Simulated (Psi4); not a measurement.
# CH4F2NSi (SMILES [CH2][Si](N)(F)F) at UB2PLYP/cc-pVTZ (density fitting with cc-pvtz-jkfit, density fitting for correlation, sweep point 4)

Aim: the vertical ionisation energy of CH4F2NSi at UB2PLYP/cc-pVTZ (density fitting with cc-pvtz-jkfit, density fitting for correlation, sweep point 4), from 2 runs. 

Program for the calculation: Psi4 1.11.

5 further runs of the same task are left out: 3 that didn't finish, 2 set aside as unsound or not needed. Runs told in other sessions of the task aren't counted.

### Step 1. The structure to begin with

CH4F2NSi: 9 atoms, total charge 0, spin state doublet. As SMILES, `[CH2][Si](N)(F)F`. The coordinates come from a PBE0-D4/def2-TZVP relaxation. This is one conformer, not always the lowest.

Bond lengths: C1–Si2 1.823 Å, Si2–N3 1.688 Å, Si2–F4 1.594 Å, Si2–F5 1.591 Å, C1–H6 1.085 Å, C1–H7 1.085 Å, N3–H8 1.006 Å, N3–H9 1.007 Å. Some angles: C1–Si2–N3 112.1°, C1–Si2–F4 106.9°, C1–Si2–F5 113.0°, N3–Si2–F4 114.7°, N3–Si2–F5 105.8°, F4–Si2–F5 104.2°, Si2–C1–H6 122.3°, Si2–C1–H7 122.4°, Si2–N3–H8 121.8°, Si2–N3–H9 121.2°.

### Step 2. A single-point energy at UB2PLYP/cc-pVTZ (density fitting with cc-pvtz-jkfit, density fitting for correlation, sweep point 4)

Input file job.in:

```
memory 1600 MB

molecule molecule1 {
  0 2
  C     -0.763100     1.160900    -0.667300
  Si     0.513100    -0.062600    -0.222300
  N      0.040900    -1.027100     1.079700
  F      0.867500    -0.865400    -1.552600
  F      1.891100     0.605000     0.209000
  H     -1.341000     1.694200     0.079700
  H     -0.975600     1.430100    -1.696400
  H     -0.863600    -1.465700     1.112900
  H      0.719500    -1.515700     1.640200
  symmetry c1
}

set {
  reference uks
  puream true
  scf_type df
  dft_radial_points 99
  dft_spherical_points 590
  num_frozen_docc 9
  df_basis_scf cc-pvtz-jkfit
  maxiter 100
}

e_tot, wfn = energy('b2plyp/cc-pVTZ', return_wfn=True)
```

The run is started by

```bash
$ psi4 -n 1 job.in job.out
```

job.out:

```text
[...]
  Running in c1 symmetry.
[...]
  Nuclear repulsion =  250.669711442249650
[...]
  Multiplicity = 2
[...]
  Nalpha       = 25
  Nbeta        = 24
[...]
    Number of basis functions: 210
[...]
   @DF-UKS iter   1:  -583.82766597185605   -6.87908e-01   3.94342e-03 DIIS/ADIIS
[...]
   @DF-UKS iter   9:  -584.08376218143655   -1.03780e-07   3.76290e-07 DIIS
[...]
   @S^2 Observed:                7.550266767E-01
[...]
    Orbital Energies [Eh]
    ---------------------
    Alpha Occupied:
       1A    -67.303937     2A    -25.341871     3A    -25.338858
       4A    -14.825343     5A    -10.636381     6A     -5.684615
       7A     -3.941262     8A     -3.939868     9A     -3.938124
      10A     -1.360304    11A     -1.339684    12A     -0.986015
      13A     -0.811989    14A     -0.648397    15A     -0.588909
      16A     -0.572650    17A     -0.565590    18A     -0.547025
      19A     -0.518938    20A     -0.511083    21A     -0.500878
      22A     -0.492371    23A     -0.436520    24A     -0.349903
      25A     -0.325633
    Alpha Virtual:
[...]
  @DF-UKS Final Energy:  -584.08376218143655
   => Energetics <=
    Nuclear Repulsion Energy =            250.6697114422496497
    One-Electron Energy =               -1307.7681506623684982
    Two-Electron Energy =                 499.7318686572542674
    DFT Exchange-Correlation Energy =     -26.7171916185718246
    Empirical Dispersion Energy =           0.0000000000000000
    VV10 Nonlocal Energy =                  0.0000000000000000
    Total Energy =                       -584.0837621814365548
  UHF NO Occupations:
  HONO-2 :   23  A 1.9996563
  HONO-1 :   24  A 1.9981336
[...]
 Multipole Moments:
 ------------------------------------------------------------------------------------
     Multipole            Electronic (a.u.)      Nuclear  (a.u.)        Total (a.u.)
 ------------------------------------------------------------------------------------
 L = 1.  Multiply by 2.5417464519 to convert [e a0] to [Debye]
 Dipole X            :          5.1164471           -5.9899898           -0.8735427
 Dipole Y            :         -0.7204167            0.5185778           -0.2018389
 Dipole Z            :         -2.3129124            2.7853026            0.4723902
 Magnitude           :                                                    1.0133945
[...]
```

It took 83 s on 1 thread of Intel Xeon at 2.60GHz (Ice Lake), shared host; peak memory 1.2 GiB.

### Step 3. The singlet cation, same level

Input file input.in:

```
memory 1600 mb

molecule system {
  1 1
  C     -0.763100     1.160900    -0.667300
  Si     0.513100    -0.062600    -0.222300
  N      0.040900    -1.027100     1.079700
  F      0.867500    -0.865400    -1.552600
  F      1.891100     0.605000     0.209000
  H     -1.341000     1.694200     0.079700
  H     -0.975600     1.430100    -1.696400
  H     -0.863600    -1.465700     1.112900
  H      0.719500    -1.515700     1.640200
  symmetry c1
}

set {
  basis cc-pVTZ
  puream true
  scf_type df
  dft_radial_points 99
  dft_spherical_points 590
  num_frozen_docc 9
  df_basis_scf cc-pvtz-jkfit
}

E, wfn = energy("b2plyp", return_wfn=True)
```

The run is started by

```bash
$ psi4 -i input.in -o input.out -n 1
```

input.out:

```text
[...]
  Running in c1 symmetry.
[...]
  Nuclear repulsion =  250.669711442249650
[...]
  Multiplicity = 1
[...]
  Nalpha       = 24
  Nbeta        = 24
[...]
    Number of basis functions: 210
[...]
   @DF-RKS iter   1:  -583.50429794324532   -3.64540e-01   3.66552e-03 ADIIS/DIIS
[...]
   @DF-RKS iter  10:  -583.71796442739230   -4.45988e-07   9.68198e-07 DIIS
[...]
    Orbital Energies [Eh]
    ---------------------
    Doubly Occupied:
       1A    -67.538447     2A    -25.547168     3A    -25.539339
       4A    -15.014062     5A    -11.037013     6A     -5.919050
       7A     -4.175294     8A     -4.174543     9A     -4.172648
      10A     -1.558684    11A     -1.536787    12A     -1.173308
      13A     -1.120430    14A     -0.871372    15A     -0.840758
      16A     -0.793561    17A     -0.771530    18A     -0.757836
      19A     -0.745093    20A     -0.717512    21A     -0.708663
      22A     -0.694581    23A     -0.682535    24A     -0.534994
[...]
  @DF-RKS Final Energy:  -583.71796442739230
   => Energetics <=
    Nuclear Repulsion Energy =            250.6697114422496497
    One-Electron Energy =               -1296.4762410199480200
    Two-Electron Energy =                 488.6430155020382244
    DFT Exchange-Correlation Energy =     -26.5544503517323207
    Empirical Dispersion Energy =           0.0000000000000000
    VV10 Nonlocal Energy =                  0.0000000000000000
    Total Energy =                       -583.7179644273923032
[...]
 Multipole Moments:
 ------------------------------------------------------------------------------------
     Multipole            Electronic (a.u.)      Nuclear  (a.u.)        Total (a.u.)
 ------------------------------------------------------------------------------------
 L = 1.  Multiply by 2.5417464519 to convert [e a0] to [Debye]
 Dipole X            :          3.1142514           -5.9899898           -2.8757383
 Dipole Y            :          0.9638444            0.5185778            1.4824222
 Dipole Z            :         -2.7742538            2.7853026            0.0110488
 Magnitude           :                                                    3.2353622
[...]
```

It took 61 s on 1 thread of Intel Xeon at 2.60GHz (Ice Lake), shared host; peak memory 1.2 GiB.

### Step 4. What came out

At UB2PLYP/cc-pVTZ (density fitting with cc-pvtz-jkfit, density fitting for correlation, sweep point 4), 9 core orbitals frozen:

```
                                                                  quantity          value
                                            doublet CH4F2NSi: total energy  -584.39472 Eh
doublet CH4F2NSi: HOMO energy (SCF part's orbitals) (highest over α and β)       -8.86 eV
 doublet CH4F2NSi: LUMO energy (SCF part's orbitals) (lowest over α and β)       -1.08 eV
                                                    doublet CH4F2NSi: ⟨S²⟩          0.755
                                              singlet cation: total energy  -584.02314 Eh
                         singlet cation: HOMO energy (SCF part's orbitals)      -14.56 eV
                         singlet cation: LUMO energy (SCF part's orbitals)      -10.99 eV
                       singlet cation: HOMO–LUMO gap (SCF part's orbitals)        3.57 eV
                        vertical ionisation energy (to the singlet cation)      10.111 eV
```

Removing an electron at fixed nuclei costs 10.11 eV (233 kcal/mol).
